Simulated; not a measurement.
## GdO: projected density of states with r2SCAN+U

Crystal: GdO.

```
Gd O
1.0
     2.80181    0.00000    0.00000
     0.00000    2.80181    0.00000
     0.00000    0.00000    2.80181
Gd O
1 1
Direct
  0.00000 0.00000 0.00000
  0.50000 0.50000 0.50000
```

The cell comes from a database or a generator and needn't be the stable form of this composition.

```
Program             : unnamed code
Task                : projected density of states
Functional          : r2SCAN
Potentials or basis : built-in PAW
Cutoff              : 500 eV (not typed: the program's choice for these potentials)
k mesh              : 9 × 9 × 9
Occupations         : fermi-dirac, width 0.05 eV
Spin                : collinear spin, ferromagnetic start
Starting moments    : [7.0, 0.0] μB
Hubbard terms       : Gd f U = 3 eV
Hubbard projectors  : ortho-atomic (the default)
Double counting     : fll (the default)
```

| Item | Value |
| --- | --- |
| Pressure | 52.2 GPa |
| Band gap on the k mesh | none (metal or under the smearing width) |
| Net moment | 7.59 μB per cell |
| Absolute moment | 7.64 μB per cell |
| Site moments | Gd +7.17; O -0.01 μB |
| Density of states at the Fermi level | 0.41 states/eV per cell |

Levels at points of the mesh, in eV from the Fermi level:
Spin up:
| k point | band 14 | band 15 | band 16 | band 17 | band 18 |
| --- | --- | --- | --- | --- | --- |
| (0.00, 0.00, 0.00) | -4.51 | -4.51 | -4.05 | -4.05 | 3.11 |
Spin down:
```tsv
k point	band 6	band 7	band 8	band 9	band 10	band 11
(0.00, 0.00, 0.00)	-4.92	-4.92	-4.92	-1.95	-1.95	2.60
```

States per cell in windows of 1 eV (zero at the Fermi level; states under -8 eV left out):
```csv
from (eV),up,down,Gd 4f down,Gd 4f up,Gd 5d down,Gd 5d up,O 2p down,O 2p up
-8.0,5.59,0.94,0.01,5.23,0.15,0.07,0.70,0.26
-7.0,1.21,0.96,0.02,0.41,0.09,0.13,0.79,0.62
-6.0,0.96,0.69,0.02,0.14,0.04,0.08,0.61,0.71
-5.0,0.03,0.00,0.00,0.00,0.00,0.00,0.00,0.02
-4.0,0.07,0.00,0.00,0.00,0.00,0.06,0.00,0.01
-3.0,0.17,0.00,0.00,0.00,0.00,0.16,0.00,0.01
-2.0,0.31,0.07,0.00,0.00,0.07,0.27,0.00,0.02
-1.0,0.21,0.18,0.01,0.00,0.16,0.19,0.00,0.01
0.0,0.19,0.32,0.05,0.00,0.25,0.16,0.01,0.01
1.0,0.32,0.77,0.42,0.00,0.29,0.24,0.01,0.02
2.0,0.47,5.70,5.34,0.00,0.21,0.35,0.06,0.04
3.0,0.73,1.18,0.82,0.00,0.26,0.59,0.04,0.07
4.0,0.44,0.58,0.12,0.00,0.36,0.29,0.04,0.06
5.0,0.09,0.84,0.06,0.00,0.62,0.06,0.09,0.02
6.0,0.00,0.35,0.01,0.00,0.23,0.00,0.05,0.00
7.0,0.00,0.02,0.00,0.00,0.01,0.00,0.00,0.00
```

Eigenvalues of the final occupation matrices:
```
  site  spin  trace                         eigenvalues
site 1     1   6.99  1.00 1.00 1.00 1.00 1.00 1.00 1.00
site 1     2   0.05  0.01 0.01 0.01 0.01 0.01 0.01 0.02
```

It took 8 s on 2 threads of Arm Neoverse V2, on a shared host, peak memory 0.42 GiB.

Caveat: the magnetic or orbital state may not be the lowest; the pressure on the cell as given is tens of GPa; spin-orbit coupling is left out, which moves the levels of the heavy elements; a cell with one magnetic atom can't hold antiferromagnetic order, which such compounds often take; the PAW data sets come from PBE, with cores solved anew for the run's functional, which leaves a small shift of forces and pressure. The state reached can hang on the start; a lower one may exist.
